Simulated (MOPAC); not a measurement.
**C3H10Si2 (SMILES C=C(C)[SiH2][SiH3]): PM6-D3**

What is the adiabatic ionisation energy of C3H10Si2 at PM6-D3? 

The calculation is run with MOPAC 23.2.5.

1 further run of the same task is left out (set aside as unsound or not needed).

### 1 The structure to begin with

The species is C3H10Si2 (15 atoms), meant as a singlet with charge 0. As SMILES, `C=C(C)[SiH2][SiH3]`. All atoms were displaced at random from a relaxed shape. The run starts from this shape.

Bond lengths: C1–C2 1.328 Å, C2–C3 1.515 Å, C2–Si4 1.838 Å, Si4–Si5 2.349 Å, C1–H6 1.100 Å, C1–H7 1.092 Å, C3–H8 1.079 Å, C3–H9 1.123 Å, C3–H10 1.105 Å, Si4–H11 1.483 Å, Si4–H12 1.503 Å, Si5–H13 1.470 Å, Si5–H14 1.482 Å, Si5–H15 1.483 Å. Some angles: C1–C2–C3 119.9°, C1–C2–Si4 121.3°, C3–C2–Si4 118.7°, C2–Si4–Si5 110.7°, C2–C1–H6 123.1°, C2–C1–H7 120.5°, C2–C3–H8 112.4°, C2–C3–H9 110.9°, C2–C3–H10 111.1°, C2–Si4–H11 111.0°.

### 2 A structure relaxation at PM6-D3

Contents of c3h10si2.mop:

```
CYCLES=300 GNORM=0.02 DISP PRECISE CHARGE=0 MULLIK PM6-D3 AUX(PRECISION=6) T=10M THREADS=1
C3H10Si2 charge 0

C -0.639712 1 1.370953 1 1.560699 1
C -0.691439 1 0.465893 1 0.590546 1
C -1.646563 1 0.655457 1 -0.569831 1
Si 0.397555 1 -1.015184 1 0.605240 1
Si 1.935423 1 -0.932161 1 -1.167954 1
H -1.279771 1 2.265685 1 1.582450 1
H 0.023206 1 1.228772 1 2.416356 1
H -2.241981 1 1.550367 1 -0.470410 1
H -2.329706 1 -0.230257 1 -0.674755 1
H -1.102328 1 0.693413 1 -1.530538 1
H -0.394980 1 -2.259738 1 0.457168 1
H 1.147542 1 -1.078359 1 1.906087 1
H 2.815808 1 0.237848 1 -1.042513 1
H 1.222990 1 -0.836087 1 -2.464023 1
H 2.784295 1 -2.148323 1 -1.201589 1
```

Run with:

```sh
mopac c3h10si2.mop
```

c3h10si2.out:

```text
MOPAC v23.2.5
PM6-D3 CALCULATION RESULTS
[...]
 *  GNORM      - EXIT WHEN GRADIENT NORM DROPS BELOW 0.020
[...]
           Empirical Formula: C3 H10 Si2  =    15 atoms
      MOLECULAR POINT GROUP   :   C1
[...]
 CYCLE:     1 TIME:   0.020 TIME LEFT: 10.00M  GRAD.:    80.373 HEAT:  15.35653
[...]
 CYCLE:   102 TIME:   0.008 TIME LEFT:  9.99M  GRAD.:     0.023 HEAT:  10.51672
[...]
     SCF FIELD WAS ACHIEVED
[...]
                              SUM =         10.51672 KCAL/MOL = FINAL HEAT OF FORMATION
          TOTAL ENERGY            =       -648.57314 EV
          ELECTRONIC ENERGY       =      -2623.12842 EV
          CORE-CORE REPULSION     =       1974.55528 EV
          COSMO AREA              =        161.68 SQUARE ANGSTROMS
          COSMO VOLUME            =        163.82 CUBIC ANGSTROMS
          GRADIENT NORM           =          0.02277          =       0.00588 PER ATOM
          IONIZATION POTENTIAL    =          8.859687 EV
          HOMO LUMO ENERGIES (EV) =         -8.860 -0.329
          NO. OF FILLED LEVELS    =         15
          MOLECULAR WEIGHT        =        102.2830         POINT GROUP:  C1
[...]
                             CARTESIAN COORDINATES
   1    C       -0.568933295     1.398291735     1.520419001
   2    C       -0.689121341     0.479329436     0.558309840
   3    C       -1.704681498     0.623808004    -0.536175664
   4   Si        0.423926282    -1.038587110     0.507142542
   5   Si        1.910935111    -0.920910714    -1.075077885
   6    H       -1.190770430     2.284371574     1.576780398
   7    H        0.148294882     1.352955817     2.330572587
   8    H       -2.434962083     1.418612375    -0.324977121
   9    H       -2.285307798    -0.297148848    -0.693220839
  10    H       -1.227449724     0.883384006    -1.493593752
  11    H       -0.439306821    -2.254266387     0.328613496
  12    H        1.093084484    -1.184447659     1.843479808
  13    H        2.837663048     0.256956556    -0.932020055
[...]
              NET ATOMIC CHARGES AND DIPOLE CONTRIBUTIONS
  ATOM NO.   TYPE          CHARGE      No. of ELECS.   s-Pop       p-Pop       d-Pop
    1          C          -0.300332        4.3003     1.11893     3.18140
    2          C          -0.188654        4.1887     1.12684     3.06181
    3          C          -0.454720        4.4547     1.07628     3.37844
    4         Si           0.176052        3.8239     1.22597     2.11242     0.48556
    5         Si           0.064273        3.9357     1.24326     2.27553     0.41694
    6          H           0.144965        0.8550     0.85504
    7          H           0.145702        0.8543     0.85430
    8          H           0.153032        0.8470     0.84697
    9          H           0.156561        0.8434     0.84344
   10          H           0.158036        0.8420     0.84196
   11          H          -0.001362        1.0014     1.00136
   12          H          -0.002029        1.0020     1.00203
[...]
 DIPOLE           X         Y         Z       TOTAL
 POINT-CHG.     0.392    -0.718    -0.232     0.851
 HYBRID        -0.835     1.034     0.066     1.331
 SUM           -0.443     0.316    -0.166     0.569
[...]
 * JOB ENDED NORMALLY *
[...]
```

Wall time 0.91 s (1 thread of Arm Neoverse N1, shared host).

Steps, from the record of the run:

```csv
step,energy from the first frame kept (eV),largest force (eV/Å)
0,0.0000,1.9782
5,-0.1900,0.5317
10,-0.2046,0.1092
15,-0.2072,0.0270
20,-0.2075,0.0146
25,-0.2078,0.0213
30,-0.2083,0.0143
35,-0.2086,0.0107
40,-0.2089,0.0090
45,-0.2090,0.0077
50,-0.2091,0.0066
55,-0.2092,0.0116
60,-0.2094,0.0163
65,-0.2097,0.0086
70,-0.2098,0.0050
75,-0.2099,0.0064
80,-0.2099,0.0014
85,-0.2099,0.0006
90,-0.2099,0.0008
95,-0.2099,0.0006
100,-0.2099,0.0005
101,-0.2099,0.0005
```

After the run. Bond lengths: C1–C2 1.336 Å, C2–C3 1.500 Å, C2–Si4 1.883 Å, Si4–Si5 2.175 Å, C1–H6 1.084 Å, C1–H7 1.083 Å, C3–H8 1.100 Å, C3–H9 1.100 Å, C3–H10 1.101 Å, Si4–H11 1.502 Å, Si4–H12 1.502 Å, Si5–H13 1.506 Å, Si5–H14 1.506 Å, Si5–H15 1.508 Å. Some angles: C1–C2–C3 121.3°, C1–C2–Si4 121.4°, C3–C2–Si4 117.3°, C2–Si4–Si5 112.4°, C2–C1–H6 123.2°, C2–C1–H7 124.7°, C2–C3–H8 112.3°, C2–C3–H9 112.4°, C2–C3–H10 111.3°, C2–Si4–H11 108.4°.

### 3 The doublet cation: a structure relaxation at PM6-D3

Contents of c3h10si2.mop:

```
DOUBLET UHF CYCLES=300 CHARGE=1 GNORM=0.05 DISP PM6-D3 AUX(PRECISION=6) THREADS=1
C3H10Si2 optimise

C     -0.568933 1     1.398292 1     1.520419 1
C     -0.689121 1     0.479329 1     0.558310 1
C     -1.704681 1     0.623808 1    -0.536176 1
Si     0.423926 1    -1.038587 1     0.507143 1
Si     1.910935 1    -0.920911 1    -1.075078 1
H     -1.190770 1     2.284372 1     1.576780 1
H      0.148295 1     1.352956 1     2.330573 1
H     -2.434962 1     1.418612 1    -0.324977 1
H     -2.285308 1    -0.297149 1    -0.693221 1
H     -1.227450 1     0.883384 1    -1.493594 1
H     -0.439307 1    -2.254266 1     0.328613 1
H      1.093084 1    -1.184448 1     1.843480 1
H      2.837663 1     0.256957 1    -0.932020 1
H      1.311285 1    -0.845163 1    -2.453934 1
H      2.770898 1    -2.159285 1    -1.041754 1
```

Run with:

```sh
mopac c3h10si2.mop
```

c3h10si2.out:

```text
MOPAC v23.2.5
PM6-D3 CALCULATION RESULTS
[...]
 *  GNORM      - EXIT WHEN GRADIENT NORM DROPS BELOW 0.050
[...]
           Empirical Formula: C3 H10 Si2  =    15 atoms
      MOLECULAR POINT GROUP   :   C1
[...]
 CYCLE:     1 TIME:   0.023 TIME LEFT:  2.00D  GRAD.:    67.421 HEAT:  209.8625
[...]
 CYCLE:   155 TIME:   0.008 TIME LEFT:  2.00D  GRAD.:     0.075 HEAT:  196.5516
[...]
     SCF FIELD WAS ACHIEVED
[...]
                              SUM =        196.55163 KCAL/MOL = FINAL HEAT OF FORMATION
          TOTAL ENERGY            =       -640.49847 EV
          ELECTRONIC ENERGY       =      -2673.55207 EV
          CORE-CORE REPULSION     =       2033.05360 EV
          COSMO AREA              =        156.63 SQUARE ANGSTROMS
          COSMO VOLUME            =        161.44 CUBIC ANGSTROMS
          GRADIENT NORM           =          0.07516          =       0.01941 PER ATOM
          IONIZATION POTENTIAL    =         12.557083 EV
          ALPHA SOMO LUMO (EV)    =        -12.557 -4.768
          BETA  SOMO LUMO (EV)    =        -14.339 -6.897
          NO. OF ALPHA ELECTRONS  =         15
          NO. OF BETA  ELECTRONS  =         14
          MOLECULAR WEIGHT        =        102.2830         POINT GROUP:  C1
[...]
                             CARTESIAN COORDINATES
   1    C       -0.194197653     1.435629094     1.195478217
   2    C       -0.521548562     0.393823105     0.409080131
   3    C       -1.679388301     0.491347634    -0.538834774
   4   Si        0.295637625    -1.262796443     0.585641165
   5   Si        1.706512781    -0.620156158    -0.874252000
   6    H       -0.765120319     2.367506256     1.198280316
   7    H        0.635421463     1.465724938     1.898100521
   8    H       -2.606331155     0.778209123    -0.007330007
   9    H       -1.921504095    -0.431697868    -1.087123068
  10    H       -1.515569691     1.274863937    -1.299390529
  11    H       -0.439933494    -2.430046037     0.048878957
  12    H        1.058068367    -1.468706047     1.839337963
  13    H        2.552833679     0.470224233    -0.331881523
[...]
              NET ATOMIC CHARGES AND DIPOLE CONTRIBUTIONS
  ATOM NO.   TYPE          CHARGE      No. of ELECS.   s-Pop       p-Pop       d-Pop
    1          C          -0.154433        4.1544     1.13618     3.01825
    2          C          -0.322359        4.3224     1.13332     3.18904
    3          C          -0.451461        4.4515     1.07473     3.37673
    4         Si           0.638540        3.3615     1.16658     1.64416     0.55072
    5         Si           0.552258        3.4477     1.18348     1.77573     0.48853
    6          H           0.175332        0.8247     0.82467
    7          H           0.157016        0.8430     0.84298
    8          H           0.184976        0.8150     0.81502
    9          H           0.163937        0.8361     0.83606
   10          H           0.178610        0.8214     0.82139
   11          H          -0.013953        1.0140     1.01395
   12          H          -0.015279        1.0153     1.01528
[...]
 DIPOLE           X         Y         Z       TOTAL
 POINT-CHG.     2.520    -2.146    -0.227     3.318
 HYBRID        -0.740     0.868     0.117     1.147
 SUM            1.780    -1.278    -0.110     2.194
[...]
                    (S**2)  =    0.765964
[...]
 * JOB ENDED NORMALLY *
[...]
```

Run time: 2.1 s. Hardware: 1 thread of Arm Neoverse N1, shared host.

Steps, from the record of the run:

```csv
step,energy from the first frame kept (eV),largest force (eV/Å)
0,0.0000,1.6052
7,-0.4077,1.7733
14,-0.5385,0.0975
21,-0.5471,0.1017
28,-0.5509,0.0453
35,-0.5602,0.1071
42,-0.5652,0.0339
49,-0.5702,0.0316
56,-0.5727,0.0465
63,-0.5737,0.0219
70,-0.5753,0.0330
77,-0.5761,0.0087
84,-0.5764,0.0148
91,-0.5767,0.0601
98,-0.5769,0.0050
105,-0.5770,0.0560
112,-0.5771,0.0058
119,-0.5772,0.0048
126,-0.5772,0.0043
133,-0.5772,0.0164
140,-0.5772,0.0031
147,-0.5772,0.0024
154,-0.5772,0.0020
```

After the run. Bond lengths: C1–C2 1.346 Å, C2–C3 1.500 Å, C2–Si4 1.856 Å, Si4–Si5 2.130 Å, C1–H6 1.093 Å, C1–H7 1.088 Å, C3–H8 1.106 Å, C3–H9 1.101 Å, C3–H10 1.104 Å, Si4–H11 1.480 Å, Si4–H12 1.482 Å, Si5–H13 1.483 Å, Si5–H14 1.483 Å, Si5–H15 1.509 Å. Some angles: C1–C2–C3 120.5°, C1–C2–Si4 121.9°, C3–C2–Si4 117.3°, C2–Si4–Si5 87.5°, C2–C1–H6 122.3°, C2–C1–H7 125.8°, C2–C3–H8 111.1°, C2–C3–H9 115.5°, C2–C3–H10 111.5°, C2–Si4–H11 116.8°.

### 4 Outcome

At PM6-D3:

```
                                                               quantity           value
                                 run 1, PM6-D3: total energy at the end    -23.83462 Eh
                                           run 1, PM6-D3: dipole moment          0.57 D
                                             run 1, PM6-D3: HOMO energy        -8.86 eV
                                             run 1, PM6-D3: LUMO energy        -0.33 eV
                                           run 1, PM6-D3: HOMO–LUMO gap         8.53 eV
                                       run 1, PM6-D3: dispersion energy   -12.27 kJ/mol
                                       run 1, PM6-D3: heat of formation   10.5 kcal/mol
                                doublet cation: total energy at the end    -23.53788 Eh
                             doublet cation: HOMO energy (over α and β)       -12.56 eV
                             doublet cation: LUMO energy (over α and β)        -6.90 eV
                                      doublet cation: dispersion energy   -12.99 kJ/mol
                                      doublet cation: heat of formation  196.6 kcal/mol
                                                   doublet cation: ⟨S²⟩           0.766
adiabatic ionisation energy (to the doublet cation, no zero-point term)        8.067 eV
```

What this shows: The adiabatic ionisation energy (to the doublet cation, no zero-point term) is 8.07 eV (778 kJ/mol). The optimisation (run 1, PM6-D3) took 101 steps and changed the energy by -0.210 eV. The optimisation (doublet cation) took 154 steps and changed the energy by -0.577 eV.
